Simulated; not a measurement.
# HfO3F: the cost of one run

Method: DFT PBE, scalar-relativistic, plane waves, PAW.

1 further run of the same task is left out (set aside as unsound or not needed).

### 1 The system as given

It takes space group I-4m2 (No. 119, tetragonal). Conventional cell: a = 4.482 Å, b = 4.482 Å, c = 5.233 Å, α = 90.00°, β = 90.00°, γ = 90.00°. Hf (site symmetry -4m2) has 6 O at 1.98 to 2.60 Å and 4 F at 2.60 Å as nearest neighbours. O (site symmetry 2mm) has 1 O at 1.27 Å as nearest neighbours. O (site symmetry -4m2) is surrounded by 4 O at 2.34 Å and 4 Hf at 2.60 Å and 2 F at 2.62 Å. F (site symmetry -4m2) is surrounded by 6 O at 2.34 to 2.62 Å and 4 Hf at 2.60 Å.

Coordinates:

```xyz
5
Lattice="-2.2412 2.2412 2.6164 2.2412 -2.2412 2.6164 2.2412 2.2412 -2.6164" Properties=species:S:1:pos:R:3 pbc="T T T"
Hf    0.0000    0.0000    0.0000
O     0.0000    0.0000    3.2502
O     0.0000    0.0000    1.9826
O     0.0000    2.2412    1.3082
F     2.2412    0.0000    1.3082
```

The cell was relaxed beforehand at this level, from a database cell with other species swapped in; it needn't be the stable form of this composition. At a tolerance of 0.05 Å it has space group I-4m2 (No. 119); it has 10.51 Å³/atom, an uncorrected energy of -1.09 eV/atom over the elements.

### 2 Electronic structure at the relaxed geometry

input.yaml reads:

```yaml
crystal:
  lattice:
    - [-2.2412016525, 2.2412016525, 2.6163875756]
    - [2.2412016525, -2.2412016525, 2.6163875756]
    - [2.2412016525, 2.2412016525, -2.6163875756]
  atoms:
    - { symbol: Hf, position: [0.0, 0.0, 0.0] }
    - { symbol: O, position: [0.6211191583, 0.6211191583, 0.0] }
    - { symbol: O, position: [0.3788808417, 0.3788808417, 0.0] }
    - { symbol: O, position: [0.75, 0.25, 0.5] }
    - { symbol: F, position: [0.25, 0.75, 0.5] }
basis:
  ecutwfc: 420
kpoints:
  mp_grid: { grid: [12, 12, 12] }
  band_path:
    path:
      - [[0.0, 0.0, 0.0], [0.0, 0.0, 0.5], [0.25, 0.25, 0.25], [0.0, 0.5, 0.0], [0.0, 0.0, 0.0], [0.5, 0.5, -0.5], [0.43344155, 0.56655845, -0.43344155]]
      - [[-0.43344155, 0.43344155, 0.43344155], [0.0, 0.0, 0.0]]
      - [[0.0, 0.0, 0.5], [-0.36688311, 0.36688311, 0.5]]
      - [[0.5, 0.5, -0.36688311], [0.5, 0.5, -0.5]]
    npoints: 14
hamiltonian:
  xc: pbe
scf:
  occupations: { method: gaussian, width: 0.1 }
  n_extra_bands: 12
output:
  forces: true
  stress: true
  eigenvalues: true
  populations: true
  dos: { projected: true, de: 0.02, nscf_kmesh: { grid: [15, 15, 15] } }
  bader: true
```

Command:

```
$ dft run input.yaml --threads 1 --pin off --max-ram 2560MiB --backend cpu --events-out ev --progress --plain --runs-dir out
```

**Question.** How long does this run take on 1 thread of Intel Xeon Platinum 8259CL at 2.50GHz (Skylake/Cascade Lake), shared host, and how much memory does it need?

About 2.1 min, with a peak of 0.65 GiB.
